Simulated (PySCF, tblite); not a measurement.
# C4H11BO2: geometry, infrared bands and NMR shifts

Wanted: the infrared bands and NMR shifts of C4H11BO2 (`BC(C)(OC)OC`), by calculation.

Programs: tblite 0.8.0 and PySCF 2.14.0, with density-fitted response routines of our own. Each step states its level of theory. These are calculated values for one molecule in the gas phase, unless marked as measured. Atoms are numbered from 0 throughout.

## 1. Starting geometry

18 atoms, charge 0, multiplicity 1; geometry from: force field or distance geometry start.

Bonds of the start (Å): B0–C1 1.63, C1–C2 1.54, C1–O3 1.43, O3–C4 1.40, C1–O5 1.42, O5–C6 1.42, B0–H7 1.19, B0–H8 1.18, C2–H9 1.10, C2–H10 1.12, C2–H11 1.12, C4–H12 1.11, C4–H13 1.12, C4–H14 1.11, C6–H15 1.12, C6–H16 1.11, C6–H17 1.10.

## 2. Relaxing the molecule with GFN2-xTB

The job: settings as JSON, then the geometry in Å.

```
{"job": {"kind": "relax", "xc": "GFN2-xTB", "basis": "xTB"}, "charge": 0, "multiplicity": 1}
B      1.159900    -1.228300     1.089900
C      0.171400    -0.450100     0.054400
C     -0.375200    -1.538400    -0.883800
O     -0.860300     0.165500     0.822900
C     -1.856000     0.762600     0.034900
O      0.906500     0.489300    -0.716000
C      1.351000     1.609400     0.038100
H      0.954400    -1.180500     2.258500
H      2.106600    -1.804300     0.689400
H      0.433800    -2.114500    -1.358900
H     -0.967800    -1.073200    -1.714100
H     -1.052700    -2.240000    -0.335700
H     -2.609900     0.009600    -0.277300
H     -1.437200     1.285700    -0.865900
H     -2.388500     1.531700     0.640400
H      2.040800     1.310000     0.869200
H      0.501800     2.194700     0.455100
H      1.912600     2.277200    -0.632700
```

On the command line:

```bash
> OMP_NUM_THREADS=1 python probes_run.py task.json out
```

One launch serves the whole session: the jobs run in the order shown.

What it wrote:

```text
step      E/eV     max force
  0    -639.44959    1.575
  1    -639.56190    0.507
  2    -639.58945    0.324
  3    -639.59596    0.241
  4    -639.60595    0.201
  5    -639.61221    0.229
  6    -639.61854    0.167
  7    -639.62160    0.134
  8    -639.62383    0.121
  9    -639.62597    0.148
 10    -639.62836    0.163
 11    -639.63055    0.128
 12    -639.63270    0.134
 13    -639.63522    0.184
 14    -639.63833    0.169
 15    -639.64146    0.166
 16    -639.64403    0.116
 17    -639.64631    0.140
 18    -639.64880    0.178
 19    -639.65159    0.150
 20    -639.65430    0.105
 21    -639.65671    0.109
 22    -639.65909    0.115
 23    -639.66163    0.127
 24    -639.66392    0.106
 25    -639.66546    0.086
 26    -639.66652    0.081
 27    -639.66776    0.102
 28    -639.66950    0.113
 29    -639.67151    0.098
 30    -639.67326    0.093
 31    -639.67460    0.089
 32    -639.67582    0.083
 33    -639.67721    0.091
 34    -639.67845    0.092
 35    -639.67943    0.090
 36    -639.68023    0.078
 37    -639.68132    0.071
 38    -639.68219    0.078
 39    -639.68361    0.087
 40    -639.68482    0.097
 41    -639.68593    0.076
 42    -639.68676    0.066
 43    -639.68741    0.057
 44    -639.68798    0.064
 45    -639.68864    0.068
 46    -639.68952    0.090
 47    -639.69059    0.088
 48    -639.69167    0.059
 49    -639.69235    0.071
 50    -639.69275    0.067
 51    -639.69313    0.050
 52    -639.69354    0.043
 53    -639.69391    0.050
 54    -639.69425    0.046
 55    -639.69456    0.039
 56    -639.69489    0.044
 57    -639.69518    0.056
 58    -639.69537    0.035
 59    -639.69550    0.033
 60    -639.69562    0.028
 61    -639.69577    0.039
 62    -639.69594    0.044
 63    -639.69606    0.027
 64    -639.69614    0.024
 65    -639.69622    0.025
 66    -639.69634    0.031
 67    -639.69650    0.041
 68    -639.69668    0.036
 69    -639.69688    0.032
 70    -639.69712    0.037
 71    -639.69740    0.043
 72    -639.69767    0.043
 73    -639.69785    0.026
 74    -639.69793    0.019
 75    -639.69798    0.018
 76    -639.69804    0.024
 77    -639.69812    0.026
 78    -639.69820    0.021
 79    -639.69829    0.018
 80    -639.69837    0.020
 81    -639.69843    0.018
 82    -639.69848    0.018
 83    -639.69855    0.022
 84    -639.69863    0.021
 85    -639.69869    0.018
 86    -639.69873    0.016
 87    -639.69877    0.015
 88    -639.69881    0.018
 89    -639.69885    0.017
 90    -639.69888    0.013
 91    -639.69890    0.013
 92    -639.69894    0.015
 93    -639.69899    0.019
 94    -639.69905    0.018
 95    -639.69910    0.018
 96    -639.69913    0.014
 97    -639.69915    0.011
 98    -639.69916    0.010
 99    -639.69918    0.008
```

Step by step: (not every step is listed)

| step | energy from step 0 (eV) | largest force (eV/Å) |
| --- | --- | --- |
| 0 | 0.0000 | 1.5746 |
| 1 | -0.1123 | 0.5074 |
| 2 | -0.1399 | 0.3243 |
| 3 | -0.1464 | 0.2408 |
| 4 | -0.1564 | 0.2014 |
| 5 | -0.1626 | 0.2288 |
| 6 | -0.1690 | 0.1668 |
| 7 | -0.1720 | 0.1344 |
| 8 | -0.1742 | 0.1207 |
| 16 | -0.1944 | 0.1158 |
| 24 | -0.2143 | 0.1056 |
| 32 | -0.2262 | 0.0832 |
| 40 | -0.2352 | 0.0966 |
| 48 | -0.2421 | 0.0590 |
| 56 | -0.2453 | 0.0441 |
| 64 | -0.2466 | 0.0240 |
| 72 | -0.2481 | 0.0435 |
| 80 | -0.2488 | 0.0196 |
| 88 | -0.2492 | 0.0175 |
| 94 | -0.2495 | 0.0180 |
| 95 | -0.2495 | 0.0179 |
| 96 | -0.2495 | 0.0142 |
| 97 | -0.2496 | 0.0112 |
| 98 | -0.2496 | 0.0105 |
| 99 | -0.2496 | 0.0081 |

Distances of close pairs at the start and the end, largest changes first:

| bond | before (Å) | after (Å) | change (Å) |
| --- | --- | --- | --- |
| B0–C1 | 1.629 | 1.589 | -0.040 |
| C2–H10 | 1.121 | 1.087 | -0.034 |
| C2–H11 | 1.119 | 1.086 | -0.033 |
| C4–H13 | 1.123 | 1.093 | -0.029 |
| C4–H14 | 1.114 | 1.089 | -0.025 |
| C6–H15 | 1.121 | 1.096 | -0.025 |
| B0–H7 | 1.187 | 1.163 | -0.025 |
| C6–H16 | 1.112 | 1.095 | -0.018 |

The end geometry stands in the next job.

## 3. Vibrational analysis with GFN2-xTB

The job: settings as JSON, then the geometry in Å.

```
{"job": {"kind": "ir", "xc": "GFN2-xTB", "basis": "xTB"}, "charge": 0, "multiplicity": 1}
B      1.104358    -1.205969     1.117820
C      0.153511    -0.398310     0.133393
C     -0.338640    -1.524662    -0.813699
O     -0.921464     0.209160     0.831396
C     -1.936171     0.779081     0.028249
O      0.777899     0.551896    -0.722848
C      1.434611     1.593443    -0.041177
H      0.629986    -1.747603     2.031091
H      2.232262    -1.321812     0.849332
H      0.500971    -2.134232    -1.135194
H     -0.790727    -1.070765    -1.692045
H     -1.064446    -2.145819    -0.297637
H     -2.631684     0.016709    -0.338167
H     -1.510572     1.319548    -0.821431
H     -2.475043     1.475925     0.668694
H      2.268173     1.209418     0.557818
H      0.747522     2.131140     0.620226
H      1.810697     2.269170    -0.807472
```

What it wrote:

```text
mode    cm-1     km/mol
  1     118.4      2.12
  2     125.7      2.63
  3     134.1      2.53
  4     162.3      3.91
  5     189.8      5.91
  6     204.4      4.18
  7     214.9      7.63
  8     277.3      1.77
  9     286.5      3.55
 10     348.7      6.07
 11     376.9      3.96
 12     526.5     11.79
 13     547.4      8.63
 14     737.1      8.41
 15     774.9     65.57
 16     799.6    161.70
 17     882.4     26.94
 18     897.3     27.75
 19    1029.8      1.73
 20    1045.2     78.65
 21    1078.7     49.61
 22    1082.9    114.48
 23    1126.6     80.14
 24    1130.4      4.55
 25    1139.2      0.29
 26    1158.1     20.35
 27    1169.9     21.90
 28    1225.4     15.64
 29    1362.1      7.70
 30    1393.2      0.25
 31    1399.8      0.29
 32    1461.1      1.45
 33    1461.9      2.80
 34    1474.0      7.30
 35    1477.5      3.18
 36    1490.3      2.47
 37    1494.7      0.87
 38    2678.7     57.17
 39    2734.5     94.95
 40    2914.5     53.12
 41    2923.3     45.66
 42    2941.6     38.80
 43    2957.0     27.25
 44    3012.5     25.88
 45    3019.1     22.13
 46    3030.5     13.26
 47    3042.2     12.25
 48    3050.2     23.17
```

Which atoms move in the most intense modes:

| cm⁻¹ | km/mol | atoms |
| --- | --- | --- |
| 775 | 65.6 | H7 32 %, B0 20 %, H8 19 %, O5 13 % |
| 800 | 161.7 | H8 35 %, H7 31 %, B0 26 % |
| 1045 | 78.7 | O3 37 %, C4 29 % |
| 1083 | 114.5 | C1 38 %, H11 19 %, H9 14 %, C2 12 % |
| 1127 | 80.1 | H8 27 %, H7 22 %, C1 16 % |
| 2679 | 57.2 | H8 67 %, H7 29 % |
| 2734 | 95.0 | H7 64 %, H8 25 %, B0 11 % |
| 2914 | 53.1 | H15 76 %, H16 16 % |

## 4. Nuclear shieldings: PBE0/pcSseg-1

Settings changed since step 3:

```diff
@@ -1,2 +1,2 @@
-{"job": {"kind": "ir", "xc": "GFN2-xTB", "basis": "xTB"}, "charge": 0, "multiplicity": 1}
+{"job": {"kind": "nmr", "xc": "PBE0", "basis": "pcSseg-1"}, "charge": 0, "multiplicity": 1}
 B      1.104358    -1.205969     1.117820
```

Level: GIAO PBE0/pcSseg-1 NMR shielding, non-relativistic, gas phase.

What it wrote:

```text
coarse grid: 14424 points
cycle   1  E = -333.6913475056  dE =  6.519e-01  |g| = 7.181e-01  |ddm| = 3.462e+00
cycle   2  E = -333.6124030443  dE =  7.894e-02  |g| = 9.949e-01  |ddm| = 1.373e+00
cycle   3  E = -333.7869566783  dE = -1.746e-01  |g| = 7.964e-02  |ddm| = 8.744e-01
cycle   4  E = -333.7880175396  dE = -1.061e-03  |g| = 2.977e-02  |ddm| = 6.721e-02
cycle   5  E = -333.7882162544  dE = -1.987e-04  |g| = 6.868e-03  |ddm| = 2.504e-02
cycle   6  E = -333.7882258798  dE = -9.625e-06  |g| = 2.056e-03  |ddm| = 6.294e-03
final grid: 137552 points
cycle   7  E = -333.8512034986  dE = -4.036e-05  |g| = 1.411e-02  |ddm| = 3.062e-02
cycle   8  E = -333.8511688220  dE =  3.468e-05  |g| = 2.007e-02  |ddm| = 2.025e-02
cycle   9  E = -333.8512403145  dE = -7.149e-05  |g| = 1.309e-03  |ddm| = 1.244e-02
cycle  10  E = -333.8512406905  dE = -3.759e-07  |g| = 2.028e-04  |ddm| = 1.320e-03
cycle  11  E = -333.8512406969  dE = -6.384e-09  |g| = 1.181e-04  |ddm| = 2.417e-04
cycle  12  E = -333.8512406993  dE = -2.412e-09  |g| = 3.081e-05  |ddm| = 1.073e-04
cycle  13  E = -333.8512406994  dE = -1.702e-10  |g| = 5.744e-06  |ddm| = 2.701e-05
converged SCF energy = -333.8512406994

GIAO shielding tensors (ppm)
atom      isotropic    diamagn.    paramagn.     s11        s22        s33       span
  0 B       16.265     193.601    -177.336    -49.517    -26.836    125.149    174.666
  1 C       73.608     245.177    -171.569     61.331     72.244     87.251     25.920
  2 C      174.291     250.529     -76.237    145.382    179.866    197.625     52.243
  3 O      286.024     397.472    -111.448    211.704    300.246    346.121    134.417
  4 C      139.173     245.852    -106.679    111.025    122.245    184.250     73.225
  5 O      270.470     399.074    -128.604    233.737    251.603    326.071     92.334
  6 C      130.245     245.157    -114.912     95.291    110.836    184.609     89.318
  7 H       24.359      30.802      -6.442     16.767     27.819     28.492     11.725
  8 H       23.947      31.058      -7.111     15.789     27.552     28.500     12.711
  9 H       31.050      30.689       0.361     26.917     29.080     37.153     10.237
 10 H       29.872      31.264      -1.392     26.799     28.823     33.995      7.196
 11 H       31.152      30.948       0.204     26.592     28.614     38.250     11.658
 12 H       28.410      30.118      -1.708     24.064     26.590     34.575     10.511
 13 H       27.858      31.193      -3.335     23.391     27.258     32.927      9.535
 14 H       28.329      29.358      -1.029     24.326     26.086     34.575     10.249
 15 H       28.440      30.089      -1.648     23.816     26.682     34.823     11.007
 16 H       27.943      30.760      -2.817     23.148     26.982     33.701     10.553
 17 H       28.039      29.135      -1.096     24.208     25.446     34.463     10.256
```

Run time: 29 s. Hardware: 1 thread of Arm Neoverse V2, shared host; peak memory 0.79 GiB.

The references, computed at this level on geometries of the same kind, shield at (ppm): 1H TMS 31.72, 13C TMS 186.9, 17O H2O 336.1, 11B BF3·OEt2 100.1. Their shielding less the atom's gives the shift. The references are single molecules in the gas phase, so shifts against H2O, NH3, PH3, H3PO4 or CFCl3 are not on the usual liquid scales and can be off by tens of ppm. Atoms listed in one row are averaged.

| atoms | environment | σ (ppm) | δ (ppm) | δ scaled to CDCl3 |
| --- | --- | --- | --- | --- |
| C1 | sp3 carbon bearing two oxygens | 73.6 | 113.3 | 108.7 |
| C4, C6 | methyl carbon bonded to O | 134.7 | 52.2 | 49.0 |
| C2 | methyl carbon | 174.3 | 12.6 | 10.4 |
| H7, H8 | hydrogen on a boron bonded to C | 24.15 | 7.56 | – |
| H12, H13, H14, H15, H16, H17 | hydrogen on a methyl carbon bonded to O | 28.17 | 3.55 | 3.45 |
| H9, H10, H11 | hydrogen on a methyl carbon | 30.69 | 1.03 | 1.07 |
| B0 | boron bonded to C, 2 H | 16.3 | 83.8 | – |
| O3, O5 | ether oxygen | 278.2 | 57.8 | – |

The scaled column applies a straight-line fit of computed shieldings to shifts measured in CDCl3 (root-mean-square error 0.16 ppm for H, 1.9 ppm for C).

The run also stored atomic charges by several schemes (e):

| atoms | Mulliken | IAO | Hirshfeld | ESP fit |
| --- | --- | --- | --- | --- |
| B0 | 0.21 | 0.06 | 0.15 | 0.28 |
| C1 | 0.11 | 0.26 | 0.08 | 0.47 |
| C2 | -0.26 | -0.43 | -0.12 | -0.77 |
| O3, O5 | -0.52 | -0.40 | -0.15 | -0.35 |
| C4, C6 | -0.03 | -0.21 | -0.05 | -0.25 |

Mayer bond orders: B0–C1 0.94, C1–C2 1.01, C1–O3 0.89, O3–C4 0.92, C1–O5 0.89, O5–C6 0.92.

The fields below are evaluated on a grid from the run's orbitals.

Frontier orbitals at PBE0/pcSseg-1, with the share of their density that lies nearest to each atom:

| orbital | energy (eV) | lies on |
| --- | --- | --- |
| HOMO | -7.42 | O3, O5 about 30 % each; C1 8 % |
| LUMO | -1.55 | B0 51 %; H7, H8 about 14 % each |

ELF in a plane through or near 6 of the atoms.

Ten even steps from ' ' (0.00) to '@' (1.00):
```
                                                        
                                                        
                                                        
                                  ..::--::              
              ..##%%%%::        ..**@@@@@@%%::          
            ..**@@@@@@**        --@@@@@@@@@@**..        
              ++@@@@@@**....--::..%%@@@@@@@@##..        
                ==**++::--==%%%%==**@@@@@@%%::          
                      ..----##@@%%++==++::              
        ==%%%%##..  ..==##++::++++..    --==::          
      ..@@@@@@@@%%--==**####==--..  ..%%@@@@@@**        
      ..%%@@@@@@%%..--**++==    ..--++@@@@@@@@%%..      
        --**####--@@::==::..    **%%####%%@@%%++        
            ::--++++**==      ==@@@@@@++::::..          
            ..==**++==::    ..%%@@@@@@++                
              ::--::..        ++@@@@%%::                
                                ......                  
                                                        
                                                        
                                                        
```
The map spans 10.4 Å across and 9.5 Å up, centred on the molecule. Atoms in the plane (x, y in Å): C1 (0.1, 0.4), C4 (-1.7, -1.2), H8 (2.0, 1.8), H12 (-2.6, -0.6), H15 (2.5, -0.7), H16 (1.3, -1.9).

log10 of the density (e/Å³) in the same plane.

Values, 10 rows by 14 columns:
```
-4.0 -4.0 -4.0 -4.0 -4.0 -4.0 -4.0 -4.0 -4.0 -4.0 -4.0 -4.0 -4.0 -4.0
-4.0 -4.0 -4.0 -4.0 -3.3 -3.0 -3.0 -2.9 -2.7 -2.7 -2.9 -3.5 -4.0 -4.0
-4.0 -4.0 -3.9 -2.7 -1.7 -1.4 -1.7 -1.7 -1.3 -1.0 -1.4 -2.4 -3.4 -4.0
-4.0 -4.0 -3.5 -2.2 -1.0 -0.5 -0.8 -0.6 -0.3  0.1 -0.6 -1.9 -3.1 -4.0
-4.0 -3.9 -2.8 -2.1 -1.6 -1.0 -0.2  0.3 -0.1 -0.7 -1.4 -2.2 -3.1 -4.0
-4.0 -3.2 -1.6 -0.5 -0.3 -0.2  0.3 -0.1 -0.7 -0.9 -0.5 -1.3 -2.5 -3.7
-4.0 -3.2 -1.7 -0.6  0.2  0.7 -0.6 -1.1 -0.4  0.0 -0.3 -1.3 -2.5 -3.7
-4.0 -4.0 -2.6 -1.5 -0.7 -0.6 -1.6 -1.5 -0.5 -0.4 -1.5 -2.4 -3.3 -4.0
-4.0 -4.0 -3.7 -2.8 -2.3 -2.3 -2.8 -2.7 -2.2 -2.1 -2.8 -3.5 -4.0 -4.0
-4.0 -4.0 -4.0 -4.0 -4.0 -4.0 -4.0 -4.0 -3.9 -3.9 -4.0 -4.0 -4.0 -4.0
```
The map spans 10.4 Å across and 9.5 Å up, centred on the molecule. Atoms in the plane (x, y in Å): C1 (0.1, 0.4), C4 (-1.7, -1.2), H8 (2.0, 1.8), H12 (-2.6, -0.6), H15 (2.5, -0.7), H16 (1.3, -1.9).

On the surface of density 0.002 e/bohr³ the electrostatic potential runs from -1.43 V near O3 to 1.38 V near B0.

## 5. What came out

| quantity | value |
| --- | --- |
| strongest single infrared mode (GFN2-xTB) | 800 cm⁻¹, 162 km/mol |
| zero-point energy (GFN2-xTB) | 91.6 kcal/mol |
| 13C shifts against TMS (PBE0/pcSseg-1, means over atoms taken as alike) | 113.3, 52.2, 12.6 ppm |
| 1H shifts against TMS (PBE0/pcSseg-1, means over atoms taken as alike) | 7.56, 3.55, 1.03 ppm |
| 11B shifts against BF3·OEt2 (PBE0/pcSseg-1) | 83.8 ppm |
| 17O shifts against H2O (PBE0/pcSseg-1, means over atoms taken as alike) | 57.8 ppm |
| surface potential, least and greatest | -1.43 V and 1.38 V |

In words: The optimisation took 99 steps and gained 0.250 eV; among the close pairs (by a distance rule), B0–C1 changed most, from 1.629 to 1.589 Å. All 48 modes are real, so the xTB geometry is a minimum. The strongest single mode, at 800 cm⁻¹, is spread over several atoms, H8, H7, B0 among them. Unscaled tight-binding wavenumbers are off by several per cent, some by more. Its intensities can rank the bands wrongly. At PBE0/pcSseg-1: The widest tensor belongs to B0: span 175 ppm, with a paramagnetic part of -177 ppm. At PBE0/pcSseg-1, counted by nearest atom on the grid, the HOMO lies on O3, O5 about 30 % each; C1 8 %, the LUMO on B0 51 %; H7, H8 about 14 % each.
